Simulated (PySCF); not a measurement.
**At⁺: excitation energy in aug-cc-pwCVTZ-DK3**

Each state of astatine is computed at each level; their differences give the excitation energy. How far do the methods differ?

Program: PySCF 2.14.0. Level of theory: unrestricted determinants in a Gaussian basis, no spin-orbit coupling in the energies. These are calculated values, not measurements, unless marked.

## Step 1: The atom as given

| Property | Result |
| --- | --- |
| Element | astatine (Z = 85) |
| Basis | aug-cc-pwCVTZ-DK3 (11s10p8d5f1g, 125 functions) |
| Hamiltonian | the spin-free X2C one-electron Hamiltonian (Gaussian nucleus) |
| State 1 | At⁺: [Xe] 4f14 5d10 6s1 6p5, 6s spin antiparallel (an excited configuration) |
| Needed too, but not shown | At⁺ [Xe] 4f14 5d10 6s2 6p4 (3P) |
| Methods | r2SCANh, MN15 |

The runs were made by one driver on top of PySCF. The scripts below sum up each run's settings (the driver also hands on starting orbitals that pick excited configurations, and frozen orbitals as a list rather than a count), and the logs come from the driver's own runs. The driver starts from symmetry-adapted Hartree-Fock orbitals, holds the occupation by maximum overlap and uses a logarithmic radial grid for functionals, so a plain start would take other cycles.

The integrals over 125 functions and the set-up took 86 s of CPU time.

## Step 2: At⁺ [Xe] 4f14 5d10 6s1 6p5, s spin flipped: the ladder of methods

r2SCANh:

input.py reads:

```python
from pyscf import gto, scf, dft, mp, cc
import basis_set_exchange as bse
mol = gto.M(atom="At 0 0 0", charge=1, spin=0, symmetry="D2h",
            basis=gto.basis.parse(bse.get_basis("aug-cc-pwCVTZ-DK3", elements=["At"], fmt="nwchem")),
            nucmod="G")
mf = dft.UKS(mol, xc="HYB_MGGA_XC_R2SCANH").sfx2c1e()
mf.irrep_nelec = {'Ag': (11, 12), 'B1g': (3, 3), 'B2g': (3, 3), 'B3g': (3, 3), 'Au': (1, 1), 'B1u': (7, 7), 'B2u': (7, 7), 'B3u': (7, 6)}
mf.kernel()
```

Log:

```text
damping factor = 0
level_shift factor = 0
DIIS = <class 'pyscf.scf.diis.CDIIS'>
diis_start_cycle = 1
diis_space = 10
diis_damp = 0
SCF conv_tol = 1e-09
SCF conv_tol_grad = None
number electrons alpha = 42  beta = 42
XC functionals = HYB_MGGA_XC_R2SCANH
    M. Bursch, H. Neugebauer, S. Ehlert, and S. Grimme.,  J. Chem. Phys. 156, 134105 (2022)
cycle= 1 E= -22870.1097813321  delta_E= -0.0183  |g|= 0.154  |ddm|= 1.08
cycle= 2 E= -22870.1105470359  delta_E= -0.000766  |g|= 0.0904  |ddm|=  0.3
cycle= 3 E= -22870.1109047167  delta_E= -0.000358  |g|= 0.0115  |ddm|= 0.0992
cycle= 4 E= -22870.1109222985  delta_E= -1.76e-05  |g|= 0.00104  |ddm|= 0.0108
cycle= 5 E= -22870.1109229479  delta_E= -6.49e-07  |g|= 0.000158  |ddm|= 0.00409
cycle= 6 E= -22870.1109229611  delta_E= -1.31e-08  |g|= 2.4e-05  |ddm|= 0.00058
cycle= 7 E= -22870.1109229613  delta_E= -2.11e-10  |g|= 1.96e-06  |ddm|= 9.07e-05
converged SCF energy = -22870.1109229613  <S^2> = 1.0057462  2S+1 = 2.2412016
```

CPU time 17 s on a shared host, the integrals not counted.

The occupied shells:

```
shell  electrons  mean orbital energy (eV)  spread (eV)  rms radius (bohr)
 1s β          1                  -95631.5            0             0.0172
 1s α          1                  -95631.4            0             0.0172
 2s β          1                  -17389.3            0             0.0694
 2s α          1                  -17389.3            0             0.0694
 2p β          3                  -14882.1        0.025             0.0644
 2p α          3                  -14882.1        0.074             0.0644
 3s β          1                   -4272.0            0              0.177
 3s α          1                   -4272.0            0              0.177
 3p β          3                   -3552.8        0.125              0.181
 3p α          3                   -3552.8        0.161              0.181
 3d β          5                   -2810.7        0.118              0.165
 3d α          5                   -2810.7        0.141              0.165
 4s β          1                   -1025.7            0              0.386
 4s α          1                   -1025.7            0              0.386
 4p β          3                   -787.24        0.234              0.412
 4p α          3                   -787.20        0.294              0.412
 4d β          5                   -509.06        0.240              0.436
 4d α          5                   -509.02        0.289              0.436
 4f β          7                   -210.21        0.256              0.455
 4f α          7                   -210.17        0.310              0.455
 5s β          1                   -202.27            0              0.838
 5s α          1                   -202.18            0              0.838
 5p β          3                   -132.85        0.391              0.948
 5p α          3                   -132.78        0.549              0.948
 5d β          5                   -52.208        0.407               1.20
 5d α          5                   -51.956        0.716               1.20
 6s β          1                   -30.087            0               2.03
 6p β          2                   -15.999            0               2.59
 6p α          3                   -15.864        1.395               2.59
```

⟨S²⟩ = 1.006, ⟨L²⟩ = 2.03.

Spin-orbit coupling, absent here, splits the open shell strongly. With the s spin flipped the determinant is a mixture of two multiplicities, not a spectroscopic state.

MN15:

input.py, as changed from the run before:

```diff
@@ -5,3 +5,3 @@
             nucmod="G")
-mf = dft.UKS(mol, xc="HYB_MGGA_XC_R2SCANH").sfx2c1e()
+mf = dft.UKS(mol, xc="MN15").sfx2c1e()
 mf.irrep_nelec = {'Ag': (11, 12), 'B1g': (3, 3), 'B2g': (3, 3), 'B3g': (3, 3), 'Au': (1, 1), 'B1u': (7, 7), 'B2u': (7, 7), 'B3u': (7, 6)}
```

Log:

```text
damping factor = 0
level_shift factor = 0
DIIS = <class 'pyscf.scf.diis.CDIIS'>
diis_start_cycle = 1
diis_space = 10
diis_damp = 0
SCF conv_tol = 1e-09
SCF conv_tol_grad = None
number electrons alpha = 42  beta = 42
XC functionals = MN15
    H. S. Yu, X. He, S. L. Li, and D. G. Truhlar.,  Chem. Sci. 7, 5032-5051 (2016)
    H. S. Yu, X. He, S. L. Li, and D. G. Truhlar.,  Chem. Sci. 7, 5032-5051 (2016)
cycle= 1 E= -22885.7159605473  delta_E= -0.106  |g|= 0.547  |ddm|= 6.83
cycle= 2 E= -22885.7206761264  delta_E= -0.00472  |g|= 0.371  |ddm|= 0.906
cycle= 3 E= -22885.7270186003  delta_E= -0.00634  |g|= 0.0377  |ddm|= 0.343
cycle= 4 E= -22885.7271852591  delta_E= -0.000167  |g|= 0.00198  |ddm|= 0.0332
cycle= 5 E= -22885.7271870428  delta_E= -1.78e-06  |g|= 0.000349  |ddm|= 0.00456
cycle= 6 E= -22885.7271871556  delta_E= -1.13e-07  |g|= 4.9e-05  |ddm|= 0.00137
cycle= 7 E= -22885.7271871566  delta_E= -1.03e-09  |g|= 5.98e-06  |ddm|= 0.000113
cycle= 8 E= -22885.7271871566  delta_E= -3.27e-11  |g|= 1.05e-06  |ddm|= 3.19e-05
converged SCF energy = -22885.7271871566  <S^2> = 1.0033887  2S+1 = 2.2390969
```

It used 24 s of CPU time after the integrals (shared host).

Radial density 4πr²ρ of At⁺ at MN15, without picture-change correction:

```
r (bohr)   density  spin density
0.000381      7.76        -0.001
0.000642      15.1        -0.002
 0.00108      28.1        -0.004
 0.00182      49.5        -0.007
 0.00305      79.7        -0.011
 0.00514       112        -0.014
 0.00864       126        -0.010
  0.0145       111         0.004
  0.0244       112         0.007
  0.0411       159        -0.014
  0.0691       136         0.001
   0.116       149        -0.020
   0.196       103        -0.002
   0.329       105        -0.015
   0.553      44.9        -0.099
   0.931      24.9         0.041
    1.57      7.31        -0.430
    2.63      2.51         0.192
    4.43     0.217         0.044
    7.45  0.000988         0.000
```

## Step 3: The energy differences

Excitation energy: At⁺ [Xe] 4f14 5d10 6s2 6p4 (3P) → At⁺ [Xe] 4f14 5d10 6s1 6p5, s spin flipped.

```
 method  value (eV)
    UHF      16.590
r2SCANh      14.775
   MN15      14.881
```

Spin-orbit coupling is strong in these open shells (close to jj coupling). The scalar numbers leave it out, so it can dominate the gap to the real levels. The upper determinant mixes two multiplicities, so it lies between the two terms.

The differences also use runs on At⁺ [Xe] 4f14 5d10 6s2 6p4 (3P), which are not shown here. The runs at UHF are not shown; their differences are listed all the same.

## Step 4: Summary of results

```
                                                       quantity                       value
excitation energy, At⁺ → [Xe] 4f14 5d10 6s1 6p5, s spin flipped  UHF 16.590, MN15 14.881 eV
```

What this shows: The methods span 1.815 eV, from r2SCANh (14.775) to UHF (16.590). No reference value is at hand in this session. The basis is finite, and no extrapolation was made.
